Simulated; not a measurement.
# In2GaP3: properties of a relaxed candidate

This session takes a relaxed cell of In2GaP3 and sets out to see whether it has a gap, which orbitals make up the states near it and how charge is shared.

Method: DFT PBE, scalar-relativistic, plane waves, PAW.

2 further runs of the same task are left out: 1 that didn't finish, 1 set aside as unsound or not needed.

### 1 The system as given

Symmetry: P4/mmm, No. 123, tetragonal system. Conventional cell: a = 3.924 Å, b = 3.924 Å, c = 9.846 Å, α = 90.00°, β = 90.00°, γ = 90.00°. In (site symmetry 4/mmm) is surrounded by 6 P at 2.69 to 2.77 Å. In (site symmetry 4/mmm) has 4 Ga at 2.77 Å as nearest neighbours. Around Ga (site symmetry 4/mmm) lie 2 P at 2.23 Å. P (site symmetry 4mm) is surrounded by 1 Ga at 2.23 Å and 1 In at 2.69 Å. P (site symmetry 4/mmm) is surrounded by 4 In at 2.77 Å.

Coordinates:

```
In Ga P
1.0
     3.92396    0.00000    0.00000
     0.00000    3.92396    0.00000
     0.00000    0.00000    9.84624
In Ga P
2 1 3
Direct
  0.00000 0.00000 0.50000
  0.50000 0.50000 0.00000
  0.00000 0.00000 0.00000
  0.00000 0.00000 0.22636
  0.00000 0.00000 0.77364
  0.50000 0.50000 0.50000
```

It is the end of an earlier relaxation with the same method, from a generated guess; it needn't be the stable form of this composition. At a tolerance of 0.05 Å it has space group P4/mmm (No. 123); it has 25.27 Å³/atom, an uncorrected energy of +0.69 eV/atom over the elements.

### 2 Static run: bands, density of states and charges

Input file input.yaml:

```yaml
crystal:
  lattice:
    - [3.92396319, 0.0, 0.0]
    - [0.0, 3.92396319, 0.0]
    - [0.0, 0.0, 9.8462389888]
  atoms:
    - { symbol: In, position: [0.0, 0.0, 0.5] }
    - { symbol: In, position: [0.5, 0.5, 0.0] }
    - { symbol: Ga, position: [0.0, 0.0, 0.0] }
    - { symbol: P, position: [0.0, 0.0, 0.2263640948] }
    - { symbol: P, position: [0.0, 0.0, 0.7736359052] }
    - { symbol: P, position: [0.5, 0.5, 0.5] }
basis:
  ecutwfc: 420
kpoints:
  mp_grid: { grid: [10, 10, 4] }
  band_path:
    path:
      - [[0.0, 0.0, 0.0], [0.0, 0.5, 0.0], [0.5, 0.5, 0.0], [0.0, 0.0, 0.0], [0.0, 0.0, 0.5], [0.0, 0.5, 0.5], [0.5, 0.5, 0.5], [0.0, 0.0, 0.5]]
      - [[0.0, 0.5, 0.0], [0.0, 0.5, 0.5]]
      - [[0.5, 0.5, 0.0], [0.5, 0.5, 0.5]]
    npoints: 14
hamiltonian:
  xc: pbe
scf:
  occupations: { method: gaussian, width: 0.1 }
  n_extra_bands: 15
output:
  forces: true
  stress: true
  eigenvalues: true
  populations: true
  dos: { projected: true, de: 0.02, nscf_kmesh: { grid: [12, 12, 5] } }
  bader: true
```

Run with:

```
dft run input.yaml --threads 1 --pin off --max-ram 2560MiB --backend cpu --events-out ev --progress --plain --runs-dir out
```

Output:

```text
Warning: RAYON_NUM_THREADS=1 ignored (pool sized by the plan → 1); use --threads N
scf.n_extra_bands = 15 over 27 filled bands (N_el = 54.0): the run solves 42 bands
Engine: dft, aarch64-unknown-linux-gnu
Pseudopotentials: kind: paw
Pseudopotential: In, paw, valence charge 13, recommended cutoff 420 eV (normal), In.paw
Pseudopotential: Ga, paw, valence charge 13, recommended cutoff 420 eV (normal), Ga.paw
Pseudopotential: P, paw, valence charge 5, recommended cutoff 420 eV (normal), P.paw
Functional definition: PBE
  parameter kappa = 0.804
  parameter beta = 0.06672455060314922
  exchange = pbe_x(kappa = kappa, mu = beta*pi^2/3)
  correlation = pbe_c(beta = beta)
Crystal: 6 atoms, lattice volume = 151.607 Å³
Basis set: ecut = 420 eV, 3001 PW (Γ), exchange–correlation on 54×54×144 points (8 copies of the dense FFT grid, shifted against one another)
Bands: 42, of which v1, the nominal top of the filled ones, is band 27 counted from 1 (26 counted from 0)
Symmetry: 16 space group operations
Space group: P4/mmm (ITA 123), of the structure as read, at distance tolerance 5.3e-5 Å
k-points: 63 of 400
Non-local potential: In, projectors of the file, l = 0: 2, l = 1: 2, l = 2: 2, l = 3: 2
Non-local potential: Ga, projectors of the file, l = 0: 2, l = 1: 2, l = 2: 3, l = 3: 1
Non-local potential: P, projectors of the file, l = 0: 2, l = 1: 2, l = 2: 2
PAW form: soft (Blöchl's): semilocal exchange-correlation on the pseudo side does not see the compensation charge
PAW one-centre angular grid: In, 590 points (default); XC on 64 Gauss nodes
PAW one-centre angular grid: Ga, 590 points (default); XC on 64 Gauss nodes
PAW one-centre angular grid: P, 110 points (default); XC on 64 Gauss nodes
Initial density: superposition of atomic densities (neutral atoms: chi_scale 0, normalization atom), corrected by the library's trained network
Initial wavefunctions: pseudopotential atomic-orbital guess
Functional: x = pbe(κ = 0.804, μ = 0.2195149727645171), c = pbe(β = 0.06672455060314922)
SCF iter   1: F=—  HF=-17241.595496 eV  |F-HF|=—  |Δ(HF+E_count)|=         —  Δρ=2.83e-3  dr2=3.74e-2  ethr=1.77e-3  ⟨swp⟩=8.4  Hψ=14061  notcnv=0  defer=152
preconditioner: auto → Kerker (q_TF=auto, 2.297 Å⁻¹)  [metal: Δε(μ)=0.020 eV  Ē_g=15.216 eV  σ=0.100 eV  W_gap=0.11  n_scr=30 (ndim 8)  ℏωp=22.2 eV  f_vac=0.002  D(μ)=4.28/eV (n_scr^D=26)]
SCF iter   2: F=—  HF=-17241.592102 eV  |F-HF|=—  |Δ(HF+E_count)|=   3.39e-3  Δρ=1.57e-3  dr2=1.28e-2  ethr=6.93e-5  ⟨swp⟩=1.9  Hψ=3437  notcnv=0  defer=190
SCF iter   3: F=—  HF=-17241.590504 eV  |F-HF|=—  |Δ(HF+E_count)|=   1.60e-3  Δρ=3.45e-4  dr2=6.31e-4  ethr=2.37e-5  ⟨swp⟩=1.6  Hψ=2250  notcnv=0  defer=190
SCF iter   4: F=—  HF=-17241.590440 eV  |F-HF|=—  |Δ(HF+E_count)|=   6.35e-5  Δρ=1.45e-4  dr2=1.38e-4  ethr=1.17e-6  ⟨swp⟩=2.4  Hψ=3220  notcnv=0  defer=190
SCF iter   5: F=—  HF=-17241.590453 eV  |F-HF|=—  |Δ(HF+E_count)|=   1.29e-5  Δρ=1.47e-4  dr2=3.94e-5  ethr=2.56e-7  ⟨swp⟩=2.2  Hψ=3689  notcnv=0  defer=190
SCF iter   6: F=—  HF=-17241.590422 eV  |F-HF|=—  |Δ(HF+E_count)|=   3.13e-5  Δρ=4.67e-5  dr2=6.62e-6  ethr=7.29e-8  ⟨swp⟩=2.0  Hψ=3804  notcnv=0  defer=190
SCF iter   7: F=—  HF=-17241.590423 eV  |F-HF|=—  |Δ(HF+E_count)|=   1.40e-6  Δρ=1.51e-5  dr2=6.15e-7  ethr=1.23e-8  ⟨swp⟩=2.0  Hψ=3920  notcnv=0  defer=190
SCF iter   8: F=-17241.590424 eV  HF=-17241.590424 eV  |F-HF|=1.96e-8  |Δ(HF+E_count)|=   5.12e-7  Δρ=4.31e-6  dr2=5.78e-8  ethr=1.85e-10  ⟨swp⟩=13.5  Hψ=15021  notcnv=0
SCF 1 converged in 8 iterations: F = -17241.590424 eV  dr2 = 5.78e-8
NSCF: frozen V_eff on 129 k-points
NSCF: frozen V_eff on 84 k-points
SCF converged after 8 iterations
Free energy (F): -17241.590424 eV
Harris-Foulkes:  -17241.590424 eV  (|F-HF|=1.96e-8)
Internal energy: -17241.568341 eV  (E = F + TS)
E sigma→0 (E₀):  -17241.579382 eV
Entropy (-TS):   -0.022083 eV (-3.681 meV/atom)
Fermi energy:    6.268116 eV
--- Per-component energies (eV) ---
  E_band       = -210.764320
  E_kinetic    = 799.224896
  E_local      = -5862.323675  (includes V_loc(G=0)·N_el)
  E_nonlocal   = 1258.218791
  E_hartree    = 2528.267601
  E_xc         = -678.640350
  E_vxc        = -431.251619  (∫ρ·V_xc dr)
  E_paw        = -12001.041826  (= ΣΔE_a)
  E_vpaw       = -1031.157565  (= ΣTr[D̂ρ^β])
  E_aug_tail   = -0.000052  (compensation charges beyond the density's cutoff)
  E_ewald      = -3285.273726
  E_smearing   = -0.022083  (= −TS)
  E_closure    = -0.000000  (closes the sum)
  Σ components = -17241.590424   (vs F -17241.590424, Δ=0.00e0)
--- Forces (eV/Å), atoms counted from 1 ---
  atom   1  In     0.00000000    -0.00000000     0.00000000
  atom   2  In     0.00000000    -0.00000000     0.00000000
  atom   3  Ga    -0.00000000    -0.00000000     0.00000000
  atom   4  P      0.00000000     0.00000000     0.00000762
  atom   5  P      0.00000000     0.00000000    -0.00000762
  atom   6  P      0.00000000     0.00000000     0.00000000
  max |Σ_I F_I| component: 5.40e-29 eV/Å
--- Stress (GPa, compression-positive) ---
        0.004617       0.000000       0.000000
        0.000000       0.004617       0.000000
        0.000000       0.000000      -0.003025
  P = ⅓ Tr σ = 0.0021 GPa (0.021 kbar)
--- Band table (eV; the first three rows and the last of 63) ---
  k-point 0: bands = ["-9.0931", "-9.0423", "-8.9164", "-8.7602", "-8.7602", "-8.3250", "-8.2314", "-8.2112", "-8.2112", "-8.2073", "-8.0072", "-8.0063", "-7.9795", "-7.9669", "-7.9669", "-5.1147", "-4.0528", "-3.8968", "-0.4405", "2.1745", "4.1506", "4.6796", "4.6796", "5.4233", "5.4233", "5.9196", "6.1138", "6.4657", "6.4657", "8.7467", "8.7467", "9.0305", "10.4354", "10.7926", "11.3454", "11.7050", "12.6776", "13.0866", "14.5605", "14.5605", "14.8867", "14.8867"]
  k-point 1: bands = ["-9.0931", "-9.0415", "-8.9164", "-8.7602", "-8.7602", "-8.3235", "-8.2336", "-8.2112", "-8.2112", "-8.2073", "-8.0072", "-8.0063", "-7.9795", "-7.9669", "-7.9669", "-5.0458", "-4.4625", "-3.4472", "-0.6990", "2.4213", "4.0388", "4.7382", "4.7382", "5.2821", "5.2821", "6.0971", "6.2488", "6.5955", "6.5955", "8.6846", "8.6846", "8.8673", "9.1772", "10.8687", "11.4562", "12.8855", "13.0414", "13.5376", "14.3999", "14.3999", "15.1023", "15.1023"]
  k-point 2: bands = ["-9.0931", "-9.0408", "-8.9164", "-8.7602", "-8.7602", "-8.3220", "-8.2358", "-8.2112", "-8.2112", "-8.2073", "-8.0073", "-8.0063", "-7.9795", "-7.9669", "-7.9669", "-4.8834", "-4.7671", "-3.1745", "-0.9566", "2.6656", "3.9109", "4.8329", "4.8329", "5.1202", "5.1202", "6.2415", "6.5218", "6.7142", "6.7142", "8.3489", "8.6184", "8.6184", "8.7315", "11.0441", "11.1636", "13.4556", "14.1908", "14.3119", "14.3119", "14.6730", "14.7463", "15.0597"]
  k-point 62: bands = ["-9.0440", "-8.9343", "-8.7915", "-8.7915", "-8.7348", "-8.4638", "-8.2192", "-8.2146", "-8.2146", "-8.2058", "-8.1471", "-8.1348", "-7.9923", "-7.9923", "-7.8723", "-3.4424", "-3.1660", "-2.1011", "1.2640", "1.7692", "2.4121", "2.4121", "2.4412", "2.4412", "2.8219", "5.0710", "5.0710", "6.0095", "6.3204", "6.3545", "6.3545", "7.8923", "8.4087", "12.8111", "12.8111", "13.0099", "13.0099", "13.5380", "14.3955", "14.9893", "16.1227", "16.7821"]
--- Löwdin populations: 6 sites ---
  site symbol       q [e]
     0     In     12.8057
     1     In     12.5516
     2     Ga     13.3161
     3      P      4.9941
     4      P      4.9941
     5      P      5.1386
  spilling = 0.003699 (of n_electrons = 54.000000)
--- Bader charges: 6 sites ---
  site symbol  charge [e]  shift [e]
     0     In      0.8714     0.0005
     1     In      0.4514     0.0000
     2     Ga      0.2015     0.0009
     3      P     -0.4566     0.0003
     4      P     -0.4566     0.0003
     5      P     -0.6111     0.0002
  estimated error of the sums over rays = 4.4e-4 e
```

Run time: 2 min. Hardware: 1 thread of Arm Neoverse V1, shared host; peak memory 0.74 GiB.

Site by site:

| atom | Löwdin electrons | Bader charge (e) | Bader volume (Å³) |
| --- | --- | --- | --- |
| In1 | 12.81 | +0.87 | 19.3 |
| In2 | 12.55 | +0.45 | 24.9 |
| Ga3 | 13.32 | +0.20 | 16.2 |
| P4 | 4.99 | -0.46 | 30.9 |
| P5 | 4.99 | -0.46 | 30.9 |
| P6 | 5.14 | -0.61 | 29.6 |

The Löwdin counts miss 0.20 of the 54 electrons, which the atomic orbitals do not span, so they are no charges.

From bands.tsv, the levels nearest the Fermi level at the path's corners, in eV from the Fermi level:

| point | band 24 | band 25 | band 26 | band 27 | band 28 | band 29 | band 30 | band 31 |
| --- | --- | --- | --- | --- | --- | --- | --- | --- |
| Γ | -0.84 | -0.84 | -0.35 | -0.15 | 0.20 | 0.20 | 2.48 | 2.48 |
| X | -0.78 | -0.24 | -0.12 | 0.27 | 0.48 | 1.41 | 3.32 | 3.46 |
| M | -3.44 | -2.99 | -2.02 | -1.59 | -1.59 | -0.35 | 0.50 | 0.50 |
| Γ | -0.84 | -0.84 | -0.35 | -0.15 | 0.20 | 0.20 | 2.48 | 2.48 |
| Z | -1.15 | -1.15 | -0.03 | 0.25 | 0.45 | 0.45 | 2.08 | 2.35 |
| R | -1.49 | -0.15 | 0.14 | 0.27 | 0.31 | 0.70 | 2.73 | 3.95 |
| A | -3.83 | -3.45 | -1.20 | -1.20 | -0.26 | 0.05 | 0.09 | 0.09 |
| Z | -1.15 | -1.15 | -0.03 | 0.25 | 0.45 | 0.45 | 2.08 | 2.35 |
| X | -0.78 | -0.24 | -0.12 | 0.27 | 0.48 | 1.41 | 3.32 | 3.46 |
| R | -1.49 | -0.15 | 0.14 | 0.27 | 0.31 | 0.70 | 2.73 | 3.95 |
| M | -3.44 | -2.99 | -2.02 | -1.59 | -1.59 | -0.35 | 0.50 | 0.50 |
| A | -3.83 | -3.45 | -1.20 | -1.20 | -0.26 | 0.05 | 0.09 | 0.09 |

States per cell in windows of 1 eV, from dos.tsv and pdos.tsv (zero at the Fermi level):

```csv
from,to,total,In 5s,In 5p,Ga 4p,P 3s,P 3p
-8,-7,0.08,0.01,0.01,0.00,0.02,0.02
-7,-6,1.76,0.38,0.15,0.14,0.43,0.42
-6,-5,1.39,0.42,0.09,0.28,0.10,0.41
-5,-4,1.99,0.44,0.21,0.29,0.19,0.71
-4,-3,1.71,0.16,0.33,0.24,0.07,0.84
-3,-2,2.90,0.17,0.52,0.27,0.14,1.72
-2,-1,4.09,0.23,0.52,0.30,0.15,2.77
-1,0,4.13,0.24,0.32,0.20,0.10,3.16
0,1,3.76,0.24,0.31,0.12,0.09,2.86
1,2,1.94,0.19,0.36,0.16,0.08,1.00
2,3,2.69,0.28,0.93,0.29,0.11,0.80
3,4,3.22,0.21,1.52,0.23,0.14,0.67
4,5,1.51,0.07,0.64,0.15,0.12,0.18
5,6,2.94,0.11,0.89,0.27,0.14,0.29
```

A further 36 or so states lie below the table's range.

### 3 Outcome

| quantity | value |
| --- | --- |
| gap | none (metal) |
| states at the Fermi level | 4.44 per eV per cell |
| Bader charges | In +0.45 to +0.87, Ga +0.20, P -0.61 to -0.46 e |

There is no gap at this level. Of the projected weight within 0.25 eV of the Fermi level, the largest part is P 3p (81 %). Charge transfer between the atoms is moderate (Bader charges up to 0.9 e).
